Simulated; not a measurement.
# K2BrCl: the cost of one run

Computed with an electronic-structure code (DFT PBE, scalar-relativistic, plane waves, PAW, unless a step's input says otherwise).

### 1 Starting point

It takes space group Cmcm (No. 63, orthorhombic). Conventional cell: a = 5.070 Å, b = 20.814 Å, c = 5.029 Å, α = 90.00°, β = 90.00°, γ = 90.00°. K (site symmetry m2m) has 4 Cl at 2.92 to 2.95 Å and 4 K at 3.57 Å and 4 Br at 3.91 to 3.92 Å as nearest neighbours. Around K (site symmetry m2m) lie 1 Cl at 2.86 Å and 2 K at 3.03 Å and 6 Br at 3.82 to 3.97 Å. Br (site symmetry m2m) is surrounded by 10 K at 3.82 to 3.97 Å and 4 Cl at 3.87 Å. Cl (site symmetry m2m) has 5 K at 2.86 to 2.95 Å as nearest neighbours.

Structure file:

```cif
data_structure
_symmetry_space_group_name_H-M 'Cmcm'
_symmetry_Int_Tables_number 63
_cell_length_a 5.0700
_cell_length_b 20.8140
_cell_length_c 5.0291
_cell_angle_alpha 90.000
_cell_angle_beta 90.000
_cell_angle_gamma 90.000
_cell_volume 530.70
loop_
_atom_site_label
_atom_site_type_symbol
_atom_site_symmetry_multiplicity
_atom_site_Wyckoff_symbol
_atom_site_fract_x
_atom_site_fract_y
_atom_site_fract_z
_atom_site_occupancy
K1 K 4 c 0.50000 0.24950 0.25000 1
K2 K 4 c 0.00000 0.45960 0.25000 1
Br1 Br 4 c 0.00000 0.10630 0.25000 1
Cl1 Cl 4 c 0.00000 0.32210 0.25000 1
```

(A quick probe on a coarse mesh, which set the mesh and smearing, is not shown.)

### 3 A loose first relaxation

Contents of input.yaml:

```yaml
crystal:
  lattice:
    - [2.534988955, -10.4069804087, 0.0]
    - [2.534988955, 10.4069804087, 0.0]
    - [0.0, 0.0, 5.0291216889]
  atoms:
    - { symbol: K, position: [0.2505, 0.7495, 0.75] }
    - { symbol: K, position: [0.7495, 0.2505, 0.25] }
    - { symbol: K, position: [0.5404, 0.4596, 0.75] }
    - { symbol: K, position: [0.4596, 0.5404, 0.25] }
    - { symbol: Br, position: [0.8937, 0.1063, 0.75] }
    - { symbol: Br, position: [0.1063, 0.8937, 0.25] }
    - { symbol: Cl, position: [0.6779, 0.3221, 0.75] }
    - { symbol: Cl, position: [0.3221, 0.6779, 0.25] }
basis:
  ecutwfc: 420
kpoints:
  mp_grid: { grid: [4, 4, 4] }
hamiltonian:
  xc: pbe
scf:
  occupations: { method: gaussian, width: 0.1 }
  lower_state_search: "off"
output:
  forces: true
  stress: true
  eigenvalues: true
relax:
  adjacent_minimum: "off"
  f_tol: 0.04
  max_steps: 70
  cell: { stress_tol: 0.4 }
```

Launch:

```
$ dft run input.yaml --threads 1 --pin off --max-ram 2560MiB --backend cpu --events-out ev --progress --plain --runs-dir out
```

Q: Estimate wall time and peak memory on 1 thread of Intel Xeon Platinum 8375C at 2.90GHz (Ice Lake), shared host.

About 1.7 min, with a peak of 0.59 GiB.
